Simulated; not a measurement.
Debugging vertical energies of changing the electron count of CH₇BN₂O, SMILES BC(N)(N)O (unnamed code through its Python package).

The cells in order, each with its output:

```python
from dataclasses import dataclass

import dft as az


@dataclass(frozen=True)
class RunConfig:
    basis: str = "def2-SVPD"
    functional: str = "r2scan0"
```

```python
opts = RunConfig()


def energy_of(molecule, charge=0, unpaired=0):
    calc = molecule.calculation().basis(gaussian=opts.basis).functional(opts.functional)
    if charge:
        calc = calc.charge(charge)
    if unpaired:
        calc = calc.spin("collinear", total=unpaired)
    report = calc.run(cores=2, threads=1, pin="off").report
    if report["published_state_doubts"]:
        print("  doubts:", report["published_state_doubts"])
    return report["free_energy_ev"]
```

```python
GEOMETRY = """
B    -1.33980    0.21000   -0.32050
C     0.19620    0.22020   -0.06450
N     0.49570   -0.69280    1.02460
N     0.94800   -0.20500   -1.29080
O     0.65020    1.51330    0.22920
H    -1.99270    1.28200   -0.24000
H    -1.93250   -0.73560   -0.61900
H     0.05970   -0.38280    1.89880
H     0.20080   -1.64210    0.84610
H     1.90880   -0.20340   -1.09510
H     0.60440   -1.20800   -1.47490
H     0.27830    1.78910    1.14010
"""
```

```python
geometry = az.Crystal.molecule()
for line in GEOMETRY.strip().splitlines():
    symbol, *xyz = line.split()
    geometry = geometry.atom(symbol, [float(v) for v in xyz])
```

```python
parent = energy_of(geometry, 0, 0)
cation = energy_of(geometry, 1, 1)
print(f"E(N)   = {parent:.5f} eV")
print(f"E(N-1) = {cation:.5f} eV  (1 unpaired)")
print(f"vertical ionisation energy {cation - parent:.3f} eV")
anion = energy_of(geometry, -1, 1)
print(f"E(N+1) = {anion:.5f} eV  (1 unpaired)")
print(f"vertical electron affinity {parent - anion:.3f} eV" + ("" if anion < parent else " (unbound in this basis)"))
print(f"fundamental gap IP - EA = {cation + anion - 2 * parent:.3f} eV")
```

    Traceback (most recent call last):
      File "<cell 5>", line 1, in <module>
        parent = energy_of(geometry, 0, 0)
      File "<cell 2>", line 10, in energy_of
        report = calc.run(cores=2, threads=1, pin="off").report
                 ~~~~~~~~^^^^^^^^^^^^^^^^^^^^^^^^^^^^^^^
    TypeError: Calculation.run() got an unexpected keyword argument 'cores'

What is wrong, and how is it mended?

The fault: run() has no such keyword. The correction:

```diff
--- before
+++ after
@@
         calc = calc.spin("collinear", total=unpaired)
-    report = calc.run(cores=2, threads=1, pin="off").report
+    report = calc.run(threads=1, pin="off").report
     if report["published_state_doubts"]:
```

Run as a notebook:

(earlier cells as before)

In [2]:
```python
opts = RunConfig()


def energy_of(molecule, charge=0, unpaired=0):
    calc = molecule.calculation().basis(gaussian=opts.basis).functional(opts.functional)
    if charge:
        calc = calc.charge(charge)
    if unpaired:
        calc = calc.spin("collinear", total=unpaired)
    report = calc.run(threads=1, pin="off").report
    if report["published_state_doubts"]:
        print("  doubts:", report["published_state_doubts"])
    return report["free_energy_ev"]
```

In [3]:
```python
GEOMETRY = """
B    -1.33980    0.21000   -0.32050
C     0.19620    0.22020   -0.06450
N     0.49570   -0.69280    1.02460
N     0.94800   -0.20500   -1.29080
O     0.65020    1.51330    0.22920
H    -1.99270    1.28200   -0.24000
H    -1.93250   -0.73560   -0.61900
H     0.05970   -0.38280    1.89880
H     0.20080   -1.64210    0.84610
H     1.90880   -0.20340   -1.09510
H     0.60440   -1.20800   -1.47490
H     0.27830    1.78910    1.14010
"""
```

In [4]:
```python
geometry = az.Crystal.molecule()
for line in GEOMETRY.strip().splitlines():
    symbol, *xyz = line.split()
    geometry = geometry.atom(symbol, [float(v) for v in xyz])
```

In [5]:
```python
parent = energy_of(geometry, 0, 0)
cation = energy_of(geometry, 1, 1)
print(f"E(N)   = {parent:.5f} eV")
print(f"E(N-1) = {cation:.5f} eV  (1 unpaired)")
print(f"vertical ionisation energy {cation - parent:.3f} eV")
anion = energy_of(geometry, -1, 1)
print(f"E(N+1) = {anion:.5f} eV  (1 unpaired)")
print(f"vertical electron affinity {parent - anion:.3f} eV" + ("" if anion < parent else " (unbound in this basis)"))
print(f"fundamental gap IP - EA = {cation + anion - 2 * parent:.3f} eV")
```
```text
E(N)   = -6843.48778 eV
E(N-1) = -6834.14319 eV  (1 unpaired)
vertical ionisation energy 9.345 eV
E(N+1) = -6843.45061 eV  (1 unpaired)
vertical electron affinity -0.037 eV (unbound in this basis)
fundamental gap IP - EA = 9.382 eV
```

Reading the output:
- Total energies depend on the basis set; only differences at equal settings carry meaning.
- The geometry is a force-field or estimated start, not a minimum of this method, and the basis set is short of its limit. All parts are taken at fixed geometry, without zero-point energy. At an unrelaxed start these energies can be a whole eV from those at the minimum, and a small affinity can change sign.
- A negative electron affinity means that the anion is unbound here; its size hangs on the basis and tends to about zero as the basis grows, and so does its part in any gap built on it.
- Timing: 74 s on 1 thread of Arm Neoverse V1, on a shared host, peak memory 0.54 GiB.
